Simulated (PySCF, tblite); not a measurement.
# Al₂B₂H₈Na₂O₁₁, a fragment of a glass network (branched 4): infrared bands, interaction energy and NMR shifts, part 3 of 4

tblite 0.8.0 and PySCF 2.14.0. Atoms count from 0, parts from 1. The steps go on from the part before.

## 5. Nuclear shieldings: PBE0/pcSseg-1

What the job is given:

```
{"job": {"kind": "nmr", "xc": "PBE0", "basis": "pcSseg-1"}, "charge": 0, "multiplicity": 1, "parts": [{"atoms": "0-22", "charge": -2, "multiplicity": 1}, {"atoms": "23-23", "charge": 1, "multiplicity": 1}, {"atoms": "24-24", "charge": 1, "multiplicity": 1}]}
O      0.740571    -3.463342    -0.217993
B      1.070839    -2.145831    -0.522557
O      1.116108    -1.797708    -1.826691
O      1.260353    -1.333374     0.538635
B      1.088073     0.081005     0.444416
O      1.360741     0.699820    -0.690274
Al     0.115148     1.434449    -1.665078
O     -0.180199     3.035721    -0.958486
O      0.532071     1.516834    -3.274131
O     -1.302491     0.506471    -1.260762
O      0.518051     0.674884     1.510726
Al    -0.931355    -0.096577     2.130431
O     -1.677919    -1.209862     1.011069
O     -1.813849     1.371542     2.405846
O     -0.633107    -1.239461     3.398999
H      0.691402    -3.959114    -1.037706
H      1.233798    -0.844617    -1.931965
H      0.209994     3.678192    -1.546519
H      0.978128     1.252048    -4.060538
H     -2.060530     0.533688    -1.834546
H     -1.742729    -0.819802     0.134184
H     -2.639012     1.354811     2.882243
H     -0.260307    -0.960364     4.230279
Na    -0.658683     2.310652     0.853839
Na    -0.592643    -2.763362     1.841979
```

Method: GIAO PBE0/pcSseg-1 NMR shielding, non-relativistic, gas phase.

What it wrote:

```text
coarse grid: 25576 points
cycle   1  E = -1689.8910722251  dE =  2.888e+00  |g| = 2.186e+00  |ddm| = 4.673e+00
cycle   2  E = -1689.0846793640  dE =  8.064e-01  |g| = 3.046e+00  |ddm| = 3.907e+00
cycle   3  E = -1690.7113816648  dE = -1.627e+00  |g| = 1.574e-01  |ddm| = 2.709e+00
cycle   4  E = -1690.7144024474  dE = -3.021e-03  |g| = 9.627e-02  |ddm| = 1.585e-01
cycle   5  E = -1690.7158929729  dE = -1.491e-03  |g| = 1.326e-02  |ddm| = 5.632e-02
cycle   6  E = -1690.7159192427  dE = -2.627e-05  |g| = 5.102e-03  |ddm| = 1.084e-02
cycle   7  E = -1690.7159231934  dE = -3.951e-06  |g| = 1.601e-03  |ddm| = 3.651e-03
final grid: 235088 points
cycle   8  E = -1690.9201659120  dE = -1.222e-04  |g| = 1.662e-02  |ddm| = 3.398e-02
cycle   9  E = -1690.9201290134  dE =  3.690e-05  |g| = 2.236e-02  |ddm| = 2.322e-02
cycle  10  E = -1690.9202095926  dE = -8.058e-05  |g| = 1.210e-03  |ddm| = 1.394e-02
cycle  11  E = -1690.9202097646  dE = -1.720e-07  |g| = 5.028e-04  |ddm| = 9.758e-04
cycle  12  E = -1690.9202098031  dE = -3.853e-08  |g| = 1.658e-04  |ddm| = 3.756e-04
cycle  13  E = -1690.9202098073  dE = -4.145e-09  |g| = 3.654e-05  |ddm| = 1.094e-04
cycle  14  E = -1690.9202098075  dE = -1.974e-10  |g| = 1.350e-05  |ddm| = 2.835e-05
converged SCF energy = -1690.9202098075

GIAO shielding tensors (ppm)
atom      isotropic    diamagn.    paramagn.     s11        s22        s33       span
  0 O      256.914     388.876    -131.962    197.111    260.108    313.524    116.413
  1 B       81.632     199.412    -117.780     71.320     85.025     88.551     17.231
  2 O      229.529     392.814    -163.284    147.540    257.813    283.234    135.694
  3 O      190.017     399.975    -209.958    102.864    187.743    279.443    176.579
  4 B       82.533     201.391    -118.859     59.800     83.511    104.286     44.486
  5 O      203.608     403.297    -199.689    119.616    210.154    281.053    161.437
  6 Al     499.730     797.661    -297.931    479.908    495.619    523.662     43.754
  7 O      325.966     391.322     -65.355    289.655    321.534    366.709     77.054
  8 O      338.324     389.463     -51.138    313.604    321.255    380.115     66.510
  9 O      310.679     392.058     -81.379    289.519    311.194    331.323     41.804
 10 O      216.218     403.023    -186.805    139.519    234.670    274.465    134.945
 11 Al     481.254     796.906    -315.652    465.225    483.096    495.441     30.216
 12 O      308.090     392.183     -84.092    282.717    296.187    345.368     62.651
 13 O      321.296     390.471     -69.175    294.551    305.951    363.387     68.836
 14 O      325.890     390.450     -64.560    301.190    307.162    369.317     68.127
 15 H       28.568      30.520      -1.952     20.808     24.712     40.185     19.377
 16 H       24.874      36.099     -11.225     13.854     22.669     38.099     24.246
 17 H       31.475      30.691       0.784     21.690     25.808     46.926     25.236
 18 H       30.371      32.765      -2.395     21.095     22.643     47.374     26.278
 19 H       31.454      33.210      -1.756     22.923     25.292     46.147     23.223
 20 H       28.500      33.883      -5.383     17.796     20.957     46.747     28.951
 21 H       31.259      31.755      -0.496     22.397     24.189     47.193     24.796
 22 H       31.249      31.768      -0.520     22.563     24.146     47.037     24.474
 23 Na     534.659     633.363     -98.704    499.256    521.041    583.680     84.424
 24 Na     561.772     629.387     -67.615    539.916    565.516    579.884     39.967

== part 1 alone, relaxed ==
coarse grid: 22328 points
cycle   1  E = -1365.3150132782  dE =  2.255e+00  |g| = 2.263e+00  |ddm| = 4.489e+00
cycle   2  E = -1364.4430591998  dE =  8.720e-01  |g| = 3.166e+00  |ddm| = 3.547e+00
cycle   3  E = -1366.2107557337  dE = -1.768e+00  |g| = 1.508e-01  |ddm| = 2.309e+00
cycle   4  E = -1366.2134676083  dE = -2.712e-03  |g| = 9.735e-02  |ddm| = 1.436e-01
cycle   5  E = -1366.2149876859  dE = -1.520e-03  |g| = 1.682e-02  |ddm| = 5.514e-02
cycle   6  E = -1366.2150307920  dE = -4.311e-05  |g| = 6.897e-03  |ddm| = 1.334e-02
cycle   7  E = -1366.2150384168  dE = -7.625e-06  |g| = 1.612e-03  |ddm| = 4.288e-03
final grid: 212464 points
cycle   8  E = -1366.4045420404  dE = -8.401e-05  |g| = 1.534e-02  |ddm| = 2.894e-02
cycle   9  E = -1366.4045087343  dE =  3.331e-05  |g| = 2.094e-02  |ddm| = 1.913e-02
cycle  10  E = -1366.4045797553  dE = -7.102e-05  |g| = 7.211e-04  |ddm| = 1.125e-02
cycle  11  E = -1366.4045798112  dE = -5.588e-08  |g| = 4.675e-04  |ddm| = 6.685e-04
cycle  12  E = -1366.4045798462  dE = -3.504e-08  |g| = 9.475e-05  |ddm| = 2.753e-04
cycle  13  E = -1366.4045798476  dE = -1.376e-09  |g| = 3.821e-05  |ddm| = 7.576e-05
cycle  14  E = -1366.4045798478  dE = -2.419e-10  |g| = 7.148e-06  |ddm| = 2.346e-05
converged SCF energy = -1366.4045798478

GIAO shielding tensors (ppm)
atom      isotropic    diamagn.    paramagn.     s11        s22        s33       span
  0 O      256.015     383.683    -127.668    206.508    250.338    311.199    104.691
  1 B       81.103     198.760    -117.657     70.211     85.366     87.731     17.519
  2 O      235.536     396.741    -161.205    164.373    265.406    276.828    112.455
  3 O      202.320     397.285    -194.966    122.719    194.241    290.000    167.281
  4 B       87.814     201.399    -113.585     66.105     81.688    115.648     49.544
  5 O      221.392     405.769    -184.377    158.269    244.441    261.466    103.197
  6 Al     489.550     800.081    -310.531    467.646    488.840    512.163     44.517
  7 O      309.087     397.183     -88.096    288.659    304.946    333.655     44.996
  8 O      319.818     396.046     -76.228    295.167    312.410    351.876     56.709
  9 O      337.891     388.165     -50.274    327.401    331.731    354.541     27.140
 10 O      213.934     403.410    -189.476    134.687    240.213    266.902    132.215
 11 Al     488.186     799.205    -311.019    468.737    483.913    511.907     43.170
 12 O      335.288     386.849     -51.561    326.590    328.708    350.565     23.974
 13 O      321.398     397.337     -75.939    293.512    318.700    351.980     58.468
 14 O      308.054     398.451     -90.398    285.821    307.793    330.546     44.726
 15 H       30.227      31.164      -0.937     23.112     27.940     39.628     16.515
 16 H       23.085      36.412     -13.327      8.489     19.656     41.111     32.622
 17 H       31.836      39.242      -7.406     22.219     26.390     46.900     24.681
 18 H       32.601      37.525      -4.924     24.287     29.190     44.327     20.040
 19 H       33.117      32.720       0.396     24.389     27.956     47.005     22.615
 20 H       33.222      31.678       1.544     24.627     28.854     46.185     21.558
 21 H       32.763      38.251      -5.489     24.498     29.680     44.111     19.613
 22 H       32.234      40.670      -8.436     22.677     26.765     47.259     24.583

== part 2 alone, relaxed ==
coarse grid: 1624 points
cycle   1  E = -161.9715074459  dE =  1.673e-01  |g| = 6.850e-02  |ddm| = 7.029e-01
cycle   2  E = -161.9719439125  dE = -4.365e-04  |g| = 5.374e-02  |ddm| = 4.101e-02
cycle   3  E = -161.9722074963  dE = -2.636e-04  |g| = 2.838e-03  |ddm| = 1.404e-02
cycle   4  E = -161.9722082781  dE = -7.818e-07  |g| = 3.108e-05  |ddm| = 9.388e-04
final grid: 11320 points
cycle   5  E = -161.9783834447  dE = -8.667e-07  |g| = 2.388e-03  |ddm| = 1.401e-03
cycle   6  E = -161.9783837181  dE = -2.734e-07  |g| = 1.633e-03  |ddm| = 1.096e-03
cycle   7  E = -161.9783839614  dE = -2.434e-07  |g| = 2.340e-06  |ddm| = 4.464e-04
cycle   8  E = -161.9783839614  dE = -4.832e-13  |g| = 2.916e-08  |ddm| = 7.429e-07
converged SCF energy = -161.9783839614

GIAO shielding tensors (ppm)
atom      isotropic    diamagn.    paramagn.     s11        s22        s33       span
  0 Na     623.529     623.529       0.000    623.529    623.529    623.529      0.000
```

Wall time 7.8 min (1 thread of Arm Neoverse N1, shared host); peak memory 2.1 GiB.

Shifts follow as δ = σ(reference) − σ, with reference shieldings (ppm) from runs at the same level and on the same kind of geometry: 1H TMS 31.72, 17O H2O 336.1, 11B BF3·OEt2 100.1, 27Al AlH4- 490.0. The references are single molecules in the gas phase, so shifts against H2O, NH3, PH3, H3PO4 or CFCl3 are not on the usual liquid scales and can be off by tens of ppm. Shifts against hydride references such as AlH4− lie on their own scale.

| atoms | environment | σ (ppm) | δ (ppm) |
| --- | --- | --- | --- |
| H16 | hydrogen on an oxygen bonded to B | 24.87 | 6.84 |
| H20 | hydrogen on an oxygen bonded to Al, Na | 28.50 | 3.22 |
| H15 | hydrogen on an oxygen bonded to B, Na | 28.57 | 3.15 |
| H18 | hydrogen on an oxygen bonded to Al | 30.37 | 1.35 |
| H22 | hydrogen on an oxygen bonded to Al, Na | 31.25 | 0.47 |
| H21 | hydrogen on an oxygen bonded to Al, Na | 31.26 | 0.46 |
| H19 | hydrogen on an oxygen bonded to Al | 31.45 | 0.26 |
| H17 | hydrogen on an oxygen bonded to Al, Na | 31.47 | 0.24 |
| O3 |  | 190.0 | 146.1 |
| O5 | oxygen bonded to Al, B | 203.6 | 132.5 |
| O10 | oxygen bonded to Al, B, Na | 216.2 | 119.9 |
| O2 | oxygen bonded to B, H | 229.5 | 106.5 |
| O0 | oxygen bonded to B, Na, H | 256.9 | 79.2 |
| O12 | oxygen bonded to Al, Na, H | 308.1 | 28.0 |
| O9 | oxygen bonded to Al, H | 310.7 | 25.4 |
| O13 | oxygen bonded to Al, Na, H | 321.3 | 14.8 |
| O14 | oxygen bonded to Al, Na, H | 325.9 | 10.2 |
| O7 | oxygen bonded to Al, Na, H | 326.0 | 10.1 |
| O8 | oxygen bonded to Al, H | 338.3 | -2.2 |
| B1 | boron bonded to 3 O | 81.6 | 18.4 |
| B4 |  | 82.5 | 17.5 |
| Al11 |  | 481.3 | 8.7 |
| Al6 |  | 499.7 | -9.8 |
| Na23 |  | 535 | – |
| Na24 |  | 562 | – |

The run also stored atomic charges by several schemes (e):

| atoms | Mulliken | IAO | Hirshfeld | ESP fit |
| --- | --- | --- | --- | --- |
| O0 | -0.49 | -0.60 | -0.26 | -0.84 |
| B1 | 0.63 | 0.61 | 0.29 | 1.01 |
| O2 | -0.44 | -0.57 | -0.26 | -0.80 |
| O3 | -0.60 | -0.50 | -0.23 | -0.79 |
| B4 | 0.80 | 0.59 | 0.29 | 1.20 |
| O5 | -0.73 | -0.69 | -0.32 | -0.92 |
| Al6 | 1.19 | 1.25 | 0.50 | 1.43 |
| O7 | -0.76 | -0.89 | -0.41 | -1.06 |
| O8 | -0.66 | -0.85 | -0.41 | -1.03 |
| O9 | -0.73 | -0.85 | -0.34 | -1.17 |
| O10 | -0.80 | -0.74 | -0.35 | -0.93 |
| Al11 | 1.24 | 1.24 | 0.50 | 1.37 |
| O12 | -0.77 | -0.91 | -0.41 | -1.08 |
| O13 | -0.73 | -0.86 | -0.39 | -1.02 |
| O14 | -0.74 | -0.87 | -0.39 | -1.03 |
| Na23 | 0.76 | 0.87 | 0.46 | 0.90 |
| Na24 | 0.78 | 0.88 | 0.52 | 0.92 |

Mayer bond orders: O0–B1 1.06, B1–O2 1.27, B1–O3 1.06, O3–B4 0.89, B4–O5 1.20, O5–Al6 0.59, Al6–O7 0.69, Al6–O8 0.91, Al6–O9 0.73, B4–O10 1.10, O10–Al11 0.62, Al11–O12 0.70, Al11–O13 0.78, Al11–O14 0.77, O0–Na24 0.08, O7–Na23 0.14, O10–Na23 0.09, O12–Na24 0.14.

Against the parts alone, each relaxed by itself:

| atom | σ alone (ppm) | σ in the cluster | shift on binding (ppm) |
| --- | --- | --- | --- |
| Na23 | 623.53 | 534.66 | +88.87 |
| Na24 | 623.53 | 561.77 | +61.76 |
| O9 | 337.89 | 310.68 | +27.21 |
| O12 | 335.29 | 308.09 | +27.20 |
| O8 | 319.82 | 338.32 | -18.51 |
| H20 | 33.22 | 28.50 | +4.72 |
| H18 | 32.60 | 30.37 | +2.23 |
| H16 | 23.09 | 24.87 | -1.79 |
| H19 | 33.12 | 31.45 | +1.66 |

[end of part 3 of 4]
